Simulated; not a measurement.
**WC6O6 in a box: relaxing the atoms**

Aim: for WC6O6 in a box, one run (relaxing the atoms).

Computed with an electronic-structure code (DFT PBE, scalar-relativistic, plane waves, PAW, unless a step's input says otherwise).

**1. Starting point**

Symmetry: Pm-3m, No. 221, cubic system. Conventional cell: a = 15.000 Å, b = 15.000 Å, c = 15.000 Å, α = 90.00°, β = 90.00°, γ = 90.00°. W (site symmetry m-3m) is surrounded by 6 C at 2.06 Å. C (site symmetry 4mm) has 1 O at 1.15 Å as nearest neighbours. Around O (site symmetry 4mm) lie 1 C at 1.15 Å.

Structure file:

```cif
data_structure
_symmetry_space_group_name_H-M 'P 1'
_symmetry_Int_Tables_number 1
_cell_length_a 15.0000
_cell_length_b 15.0000
_cell_length_c 15.0000
_cell_angle_alpha 90.000
_cell_angle_beta 90.000
_cell_angle_gamma 90.000
_cell_volume 3375.00
loop_
_atom_site_label
_atom_site_type_symbol
_atom_site_fract_x
_atom_site_fract_y
_atom_site_fract_z
_atom_site_occupancy
W1 W 0.50000 0.50000 0.50000 1
C1 C 0.63733 0.50000 0.50000 1
C2 C 0.36267 0.50000 0.50000 1
C3 C 0.50000 0.63733 0.50000 1
C4 C 0.50000 0.36267 0.50000 1
C5 C 0.50000 0.50000 0.63733 1
C6 C 0.50000 0.50000 0.36267 1
O1 O 0.71400 0.50000 0.50000 1
O2 O 0.28600 0.50000 0.50000 1
O3 O 0.50000 0.71400 0.50000 1
O4 O 0.50000 0.28600 0.50000 1
O5 O 0.50000 0.50000 0.71400 1
O6 O 0.50000 0.50000 0.28600 1
```

**2. Relaxing the atoms: WC6O6 in a box, no spin**

The input, input.yaml:

```yaml
crystal:
  lattice:
    - [15.0, 0.0, 0.0]
    - [0.0, 15.0, 0.0]
    - [0.0, 0.0, 15.0]
  atoms:
    - { symbol: W, position: [0.5, 0.5, 0.5] }
    - { symbol: C, position: [0.63733333, 0.5, 0.5] }
    - { symbol: C, position: [0.36266667, 0.5, 0.5] }
    - { symbol: C, position: [0.5, 0.63733333, 0.5] }
    - { symbol: C, position: [0.5, 0.36266667, 0.5] }
    - { symbol: C, position: [0.5, 0.5, 0.63733333] }
    - { symbol: C, position: [0.5, 0.5, 0.36266667] }
    - { symbol: O, position: [0.714, 0.5, 0.5] }
    - { symbol: O, position: [0.286, 0.5, 0.5] }
    - { symbol: O, position: [0.5, 0.714, 0.5] }
    - { symbol: O, position: [0.5, 0.286, 0.5] }
    - { symbol: O, position: [0.5, 0.5, 0.714] }
    - { symbol: O, position: [0.5, 0.5, 0.286] }
scf:
  occupations: { method: gaussian, width: 0.05 }
output:
  forces: true
  stress: false
  eigenvalues: true
  write_density: true
  write_potential: true
  elf: true
  volumetric_format: npy
hamiltonian:
  xc: pbe
relax:
  f_tol: 0.01
kpoints:
  mp_grid: { grid: [1, 1, 1] }
```

The run is started by

```console
dft run input.yaml --threads 8 --pin off --max-ram 24576MiB --backend cpu --events-out ev --progress --plain --runs-dir out
```

Standard output:

```text
Warning: RAYON_NUM_THREADS=8 ignored (pool sized by the plan → 8); use --threads N
Engine: dft, x86_64-unknown-linux-gnu
Pseudopotentials: kind: paw
Pseudopotential: W, paw, valence charge 14, recommended cutoff 420 eV (normal), W.paw
Pseudopotential: C, paw, valence charge 4, recommended cutoff 420 eV (normal), C.paw
Pseudopotential: O, paw, valence charge 6, recommended cutoff 420 eV (normal), O.paw
Functional definition: PBE
  parameter kappa = 0.804
  parameter beta = 0.06672455060314922
  exchange = pbe_x(kappa = kappa, mu = beta*pi^2/3)
  correlation = pbe_c(beta = beta)
Crystal: 13 atoms, lattice volume = 3375.000 Å³
Basis set: ecut = 420 eV, 65867 PW (Γ), exchange–correlation on 216×216×216 points (8 copies of the dense FFT grid, shifted against one another)
Bands: 50, of which v1, the nominal top of the filled ones, is band 37 counted from 1 (36 counted from 0)
Symmetry: 48 space group operations
Space group: Pm-3m (ITA 221), of the structure as read, at distance tolerance 1.5e-4 Å
k-points: 1
Non-local potential: W, projectors of the file, l = 0: 3, l = 1: 2, l = 2: 2, l = 3: 1
Non-local potential: C, projectors of the file, l = 0: 2, l = 1: 2, l = 2: 1
Non-local potential: O, projectors of the file, l = 0: 2, l = 1: 2, l = 2: 1
PAW form: soft (Blöchl's): semilocal exchange-correlation on the pseudo side does not see the compensation charge
PAW one-centre angular grid: W, 590 points (default); XC on 64 Gauss nodes
PAW one-centre angular grid: C, 110 points (default); XC on 64 Gauss nodes
PAW one-centre angular grid: O, 110 points (default); XC on 64 Gauss nodes
Initial density: superposition of atomic densities (neutral atoms: chi_scale 0, normalization atom), corrected by the library's trained network
Initial wavefunctions: pseudopotential atomic-orbital guess
Functional: x = pbe(κ = 0.804, μ = 0.2195149727645171), c = pbe(β = 0.06672455060314922)
SCF iter   1: F=—  HF=-15290.121233 eV  |F-HF|=—  |Δ(HF+E_count)|=         —  Δρ=4.99e-3  dr2=2.06e0  ethr=1.77e-3  ⟨swp⟩=11.0  Hψ=266  notcnv=0
preconditioner: auto → Resta (q_TF=auto, 1.443 Å⁻¹)  ε∞=1.2  [insulator: Δε(μ)=3.955 eV  Ē_g=9.957 eV  σ=0.050 eV  W_gap=1.00  n_scr=170 (ndim 8)  ℏωp=4.7 eV  f_vac=0.891  D(μ)=0.00/eV (n_scr^D=0)  ε∞_Penn≈1.2  vacuum switching on, ρ_ref=7.2e-3 e/Å³]
SCF iter   2: F=—  HF=-15290.408077 eV  |F-HF|=—  |Δ(HF+E_count)|=   2.87e-1  Δρ=6.54e-3  dr2=3.52e0  ethr=1.77e-3  ⟨swp⟩=3.0  Hψ=106  notcnv=0  defer=7
SCF iter   3: F=—  HF=-15289.784844 eV  |F-HF|=—  |Δ(HF+E_count)|=   6.23e-1  Δρ=1.52e-3  dr2=1.44e-1  ethr=1.77e-3  ⟨swp⟩=2.0  Hψ=85  notcnv=0  defer=7
SCF iter   4: F=—  HF=-15289.761227 eV  |F-HF|=—  |Δ(HF+E_count)|=   2.36e-2  Δρ=5.59e-4  dr2=5.65e-3  ethr=1.94e-4  ⟨swp⟩=2.0  Hψ=70  notcnv=0  defer=7
SCF iter   5: F=—  HF=-15289.764951 eV  |F-HF|=—  |Δ(HF+E_count)|=   3.72e-3  Δρ=1.01e-4  dr2=2.11e-4  ethr=7.63e-6  ⟨swp⟩=2.0  Hψ=80  notcnv=0  defer=7
SCF iter   6: F=—  HF=-15289.765341 eV  |F-HF|=—  |Δ(HF+E_count)|=   3.90e-4  Δρ=5.32e-5  dr2=9.88e-5  ethr=2.85e-7  ⟨swp⟩=2.0  Hψ=87  notcnv=0  defer=7
SCF iter   7: F=—  HF=-15289.765341 eV  |F-HF|=—  |Δ(HF+E_count)|=   5.72e-8  Δρ=2.08e-5  dr2=1.50e-5  ethr=1.34e-7  ⟨swp⟩=2.0  Hψ=79  notcnv=0  defer=7
SCF iter   8: F=-15289.765341 eV  HF=-15289.765341 eV  |F-HF|=1.48e-7  |Δ(HF+E_count)|=   8.54e-8  Δρ=3.12e-6  dr2=3.32e-7  ethr=3.38e-9  ⟨swp⟩=24.0  Hψ=523  notcnv=0
SCF 1 converged in 8 iterations: F = -15289.765341 eV  dr2 = 3.32e-7
relax step   1: F+E_penalty+E_count = -15289.76534104 eV  Δ(F+E_penalty+E_count) = +0.000e0 eV  max|allowed force component| = 2.806e-1 eV/Å  Δτ_max = 0.0000 Å  (8 SCF iters, dr2 threshold 2.50e-6 eV, accepted)
Initial density: handed on by an earlier stage of this run
Initial wavefunctions: those handed on with the density
iter 1 solved again at ethr=1.31e-6 eV; its pass at ethr=3.10e-3 eV (dr2=9.71e-4 eV) is discarded
SCF iter   1: F=—  HF=-15289.767502 eV  |F-HF|=—  |Δ(HF+E_count)|=         —  Δρ=2.66e-4  dr2=9.40e-4  ethr=1.31e-6  ⟨swp⟩=2.0  Hψ=135  notcnv=0  defer=1
preconditioner: auto → Resta (q_TF=auto, 1.443 Å⁻¹)  ε∞=1.2  [insulator: Δε(μ)=3.521 eV  Ē_g=9.986 eV  σ=0.050 eV  W_gap=1.00  n_scr=170 (ndim 8)  ℏωp=4.7 eV  f_vac=0.908  D(μ)=0.00/eV (n_scr^D=0)  ε∞_Penn≈1.2  vacuum switching on, ρ_ref=7.2e-3 e/Å³]
SCF iter   2: F=—  HF=-15289.767361 eV  |F-HF|=—  |Δ(HF+E_count)|=   1.42e-4  Δρ=1.36e-4  dr2=6.42e-4  ethr=1.27e-6  ⟨swp⟩=2.0  Hψ=70  notcnv=0  defer=1
SCF iter   3: F=—  HF=-15289.767322 eV  |F-HF|=—  |Δ(HF+E_count)|=   3.87e-5  Δρ=1.04e-4  dr2=4.16e-4  ethr=8.68e-7  ⟨swp⟩=2.0  Hψ=70  notcnv=0  defer=1
SCF iter   4: F=—  HF=-15289.767260 eV  |F-HF|=—  |Δ(HF+E_count)|=   6.25e-5  Δρ=2.48e-5  dr2=1.03e-5  ethr=5.62e-7  ⟨swp⟩=2.0  Hψ=60  notcnv=0  defer=1
SCF iter   5: F=-15289.767258 eV  HF=-15289.767259 eV  |F-HF|=1.28e-6  |Δ(HF+E_count)|=   6.67e-7  Δρ=9.12e-6  dr2=2.07e-6  ethr=6.65e-9  ⟨swp⟩=17.0  Hψ=445  notcnv=0
SCF 2 converged in 5 iterations: F = -15289.767258 eV  dr2 = 2.07e-6
relax step   2: F+E_penalty+E_count = -15289.76725767 eV  Δ(F+E_penalty+E_count) = -1.917e-3 eV  max|allowed force component| = 2.416e-2 eV/Å  Δτ_max = 0.0036 Å  (5 SCF iters, dr2 threshold 4.92e-6 eV, accepted)
SCF iter   1: F=—  HF=-15289.766945 eV  |F-HF|=—  |Δ(HF+E_count)|=         —  Δρ=4.31e-5  dr2=3.82e-5  ethr=7.64e-7  ⟨swp⟩=2.0  Hψ=96  notcnv=0  defer=1
preconditioner: auto → Resta (q_TF=auto, 1.443 Å⁻¹)  ε∞=1.2  [insulator: Δε(μ)=3.514 eV  Ē_g=9.983 eV  σ=0.050 eV  W_gap=1.00  n_scr=170 (ndim 8)  ℏωp=4.7 eV  f_vac=0.908  D(μ)=0.00/eV (n_scr^D=0)  ε∞_Penn≈1.2  vacuum switching on, ρ_ref=7.2e-3 e/Å³]
SCF iter   2: F=—  HF=-15289.767299 eV  |F-HF|=—  |Δ(HF+E_count)|=   3.55e-4  Δρ=2.90e-5  dr2=4.18e-5  ethr=5.17e-8  ⟨swp⟩=3.0  Hψ=88  notcnv=0  defer=1
SCF iter   3: F=—  HF=-15289.767294 eV  |F-HF|=—  |Δ(HF+E_count)|=   5.35e-6  Δρ=1.80e-5  dr2=1.06e-5  ethr=5.17e-8  ⟨swp⟩=2.0  Hψ=69  notcnv=0  defer=1
SCF iter   4: F=—  HF=-15289.767293 eV  |F-HF|=—  |Δ(HF+E_count)|=   1.16e-6  Δρ=6.35e-6  dr2=1.24e-6  ethr=1.43e-8  ⟨swp⟩=2.0  Hψ=52  notcnv=0  defer=1
SCF iter   5: F=-15289.767293 eV  HF=-15289.767293 eV  |F-HF|=4.36e-8  |Δ(HF+E_count)|=   1.40e-7  Δρ=2.25e-6  dr2=8.84e-8  ethr=1.35e-10  ⟨swp⟩=13.0  Hψ=375  notcnv=0
SCF 3 converged in 5 iterations: F = -15289.767293 eV  dr2 = 8.84e-8
relax step   3: F+E_penalty+E_count = -15289.76729268 eV  Δ(F+E_penalty+E_count) = -3.501e-5 eV  max|allowed force component| = 4.874e-4 eV/Å  Δτ_max = 0.0008 Å  (5 SCF iters, accepted)
WARN: The output density's exchange-correlation potential varies sharply where the density is thin. Do not read a vacuum level from v_tot or v_xc, or from such a field of the output density. On a cell that repeats whose density bears no net charge and no dipole along the vacuum's axis use v_es (v_loc + v_h of the components); under efield.dipole_correction with no amplitude use v_es + v_field, which holds any external_charges[].barrier, or the levels of the report's work_function block, which leave it out; under a non-zero efield.amplitude the vacuum is tilted and has no level; on a cell that repeats and bears such a dipole with no correction it is tilted too, and efield.dipole_correction with no amplitude gives each side of its ramp a level where efield: is served; in a cell that repeats whose density bears a net charge (total_charge, or a fill off its count) it is curved and has none; of a slab under crystal.periodic whose density bears no net charge use v_es, which has a level on each side, short of where the two are joined; of another it falls or rises all the way out and has none; of a slab beside external_charges read slab_vacuum_level instead, which it has where they leave it neutral. The grid or the basis barely resolves most such structure, and the values can differ between equally converged runs; as a rule a tighter scf.convergence.dr2_threshold does not remove it. Where the density itself ripples (under the LDA too) a higher basis.ecutwfc lessens it. The files hold the spikes' plane waves up to the density's cutoff. Files: v_tot_of_output_density and the like, and their columns of v_z.tsv (output.write_potential); v_xc_of_output_density and the like, and their columns of v_comp_z.tsv (output.write_potential_components). Measured: with its Gaussian average of σ = 0.25 Å subtracted twice, the exchange-correlation potential is over 0.1 eV at 12 of the grid points where the equally averaged density (valence and model cores) is under 1e-3 e/Å³, and 0.140 eV at the most among them, at an averaged density of 8.0e-9 e/Å³. See output.write_potential in the manual, Limitations
SCF converged after 5 iterations
Free energy (F): -15289.767293 eV
Harris-Foulkes:  -15289.767293 eV  (|F-HF|=4.36e-8)
Internal energy: -15289.767293 eV  (E = F + TS)
E sigma→0 (E₀):  -15289.767293 eV
Fermi energy:    -4.231053 eV
--- Per-component energies (eV) ---
  E_band       = -1347.543291
  E_kinetic    = 1992.797984
  E_local      = -20208.892991  (includes V_loc(G=0)·N_el)
  E_nonlocal   = 461.548523
  E_hartree    = 8957.742359
  E_xc         = -976.906737
  E_vxc        = -1131.311827  (∫ρ·V_xc dr)
  E_paw        = -10104.456201  (= ΣΔE_a)
  E_vpaw       = -377.186020  (= ΣTr[D̂ρ^β])
  E_aug_tail   = 0.014623  (compensation charges beyond the density's cutoff)
  E_ewald      = 4588.385147
  E_smearing   = -0.000000  (= −TS)
  E_closure    = 0.000000  (closes the sum)
  Σ components = -15289.767293   (vs F -15289.767293, Δ=0.00e0)
--- Forces (eV/Å), atoms counted from 1 ---
  atom   1  W      0.00000000    -0.00000000     0.00000000
  atom   2  C     -0.00030511     0.00000000     0.00000000
  atom   3  C      0.00030511    -0.00000000     0.00000000
  atom   4  C     -0.00000000    -0.00030511     0.00000000
  atom   5  C      0.00000000     0.00030511    -0.00000000
  atom   6  C      0.00000000    -0.00000000    -0.00030511
  atom   7  C      0.00000000    -0.00000000     0.00030511
  atom   8  O     -0.00048744     0.00000000     0.00000000
  atom   9  O      0.00048744    -0.00000000     0.00000000
  atom  10  O     -0.00000000    -0.00048744     0.00000000
  atom  11  O      0.00000000     0.00048744     0.00000000
  atom  12  O     -0.00000000     0.00000000    -0.00048744
  atom  13  O     -0.00000000     0.00000000     0.00048744
  max |Σ_I F_I| component: 2.17e-19 eV/Å
--- Band table (eV) ---
  k-point 0: bands = ["-77.6670", "-42.0998", "-42.0998", "-42.0998", "-28.3685", "-28.3507", "-28.3507", "-28.3507", "-28.3466", "-28.3466", "-14.9001", "-13.8811", "-13.8811", "-13.6252", "-13.6252", "-13.6252", "-12.0318", "-11.4700", "-11.4700", "-11.4700", "-11.3899", "-11.3899", "-11.2626", "-11.2626", "-11.2626", "-11.0502", "-11.0502", "-11.0502", "-10.9113", "-10.9113", "-10.9113", "-9.7649", "-9.7649", "-9.7649", "-5.9884", "-5.9884", "-5.9884", "-2.4737", "-2.4737", "-2.4737", "-1.9398", "-1.9398", "-1.9398", "-0.8736", "-0.8736", "-0.8736", "-0.2076", "0.5185", "0.5185", "0.5185"]
--- Relaxed structure (3 steps of the walk, 3 accepted, 0 SCFs on fresh bases) ---
  F+E_penalty+E_count = -15289.76729268 eV   max|allowed force component| = 4.874e-4 eV/Å
  atoms:
    - { symbol: W, position: [0.5, 0.5, 0.5] }
    - { symbol: C, position: [0.6371331426085465, 0.5, 0.5] }
    - { symbol: C, position: [0.3628668573914534, 0.5, 0.5] }
    - { symbol: C, position: [0.5, 0.6371331426085465, 0.5] }
    - { symbol: C, position: [0.5, 0.3628668573914534, 0.5] }
    - { symbol: C, position: [0.5, 0.5, 0.6371331426085465] }
    - { symbol: C, position: [0.5, 0.5, 0.3628668573914534] }
    - { symbol: O, position: [0.7139420045964501, 0.5, 0.5] }
    - { symbol: O, position: [0.28605799540355, 0.5, 0.5] }
    - { symbol: O, position: [0.5, 0.7139420045964501, 0.5] }
    - { symbol: O, position: [0.5, 0.28605799540355, 0.5] }
    - { symbol: O, position: [0.5, 0.5, 0.7139420045964501] }
    - { symbol: O, position: [0.5, 0.5, 0.28605799540355] }
```

Wall time 16 s (8 threads of Intel Xeon Platinum 8259CL at 2.50GHz (Skylake/Cascade Lake), shared host); peak memory 2 GiB.

The steps of the relaxation:

| step | energy from step 1 (eV/cell) | largest force component (eV/Å) |
| --- | --- | --- |
| 1 | 0.0000 | 0.2806 |
| 2 | -0.0019 | 0.0242 |
| 3 | -0.0020 | 0.0005 |

Step 1 is the start.

Density in a lattice plane of the grid's cell (edges 15.00 and 15.00 Å, at 0.500 of the third edge), which holds W and C and O.

Ten even steps from ' ' (0.00 e/Å³) to '@' (7.07 e/Å³):
```
                                                
                                                
                                                
                                                
                        --                      
                      ::@@::                    
                      ..::..                    
                        ::                      
              ..      ..::..      ..            
            --@@==::..==**==..::==@@--          
              ..      ..::..      ..            
                        ::                      
                      ..::..                    
                      ::@@::                    
                        --                      
                                                
                                                
                                                
                                                
                                                
```
Columns run along the first of these edges and rows up along the second, over one cell in 24 and 20 even steps from the bottom left corner. Atoms in the plane (fractional): W at (0.50, 0.50), C at (0.64, 0.50), C at (0.36, 0.50), C at (0.50, 0.64), C at (0.50, 0.36), O at (0.71, 0.50), O at (0.29, 0.50), O at (0.50, 0.71), O at (0.50, 0.29).

ELF in the same plane.

Values, 12 rows by 12 columns:
```
0.00 0.00 0.00 0.00 0.00 0.00 0.00 0.00 0.00 0.00 0.00 0.00
0.00 0.00 0.00 0.00 0.00 0.02 0.10 0.02 0.00 0.00 0.00 0.00
0.00 0.00 0.00 0.00 0.00 0.39 0.89 0.39 0.00 0.00 0.00 0.00
0.00 0.00 0.00 0.00 0.00 0.22 0.79 0.22 0.00 0.00 0.00 0.00
0.00 0.00 0.02 0.39 0.22 0.27 0.69 0.27 0.22 0.39 0.02 0.00
0.00 0.00 0.10 0.89 0.79 0.69 0.10 0.69 0.79 0.89 0.10 0.00
0.00 0.00 0.02 0.39 0.22 0.27 0.69 0.27 0.22 0.39 0.02 0.00
0.00 0.00 0.00 0.00 0.00 0.22 0.79 0.22 0.00 0.00 0.00 0.00
0.00 0.00 0.00 0.00 0.00 0.39 0.89 0.39 0.00 0.00 0.00 0.00
0.00 0.00 0.00 0.00 0.00 0.02 0.10 0.02 0.00 0.00 0.00 0.00
0.00 0.00 0.00 0.00 0.00 0.00 0.00 0.00 0.00 0.00 0.00 0.00
0.00 0.00 0.00 0.00 0.00 0.00 0.00 0.00 0.00 0.00 0.00 0.00
```
Columns run along the first of these edges and rows up along the second, over one cell in 12 and 12 even steps from the bottom left corner. Atoms in the plane (fractional): W at (0.50, 0.50), C at (0.64, 0.50), C at (0.36, 0.50), C at (0.50, 0.64), C at (0.50, 0.36), O at (0.71, 0.50), O at (0.29, 0.50), O at (0.50, 0.71), O at (0.50, 0.29).

Both are smooth fields of the valence electrons: close to the nuclei they are not physical.

The highest ELF values outside the cores: 0.93 in the shell around C, 0.6 Å from C; 0.90 beside O, off the lines to its neighbours, 0.7 Å from O; 0.82 in the shell around O, 0.6 Å from O.

**3. Summary of results**

| step | energy (eV) | gap on the mesh (eV) | time |
| --- | --- | --- | --- |
| 2 | -15289.767 | 3.51 | 16 s |

Spin-orbit coupling is left out, which matters for the bands of W.

The gaps are Kohn-Sham values of a semilocal functional, not quasiparticle or optical gaps. Such gaps usually fall short of the measured ones.
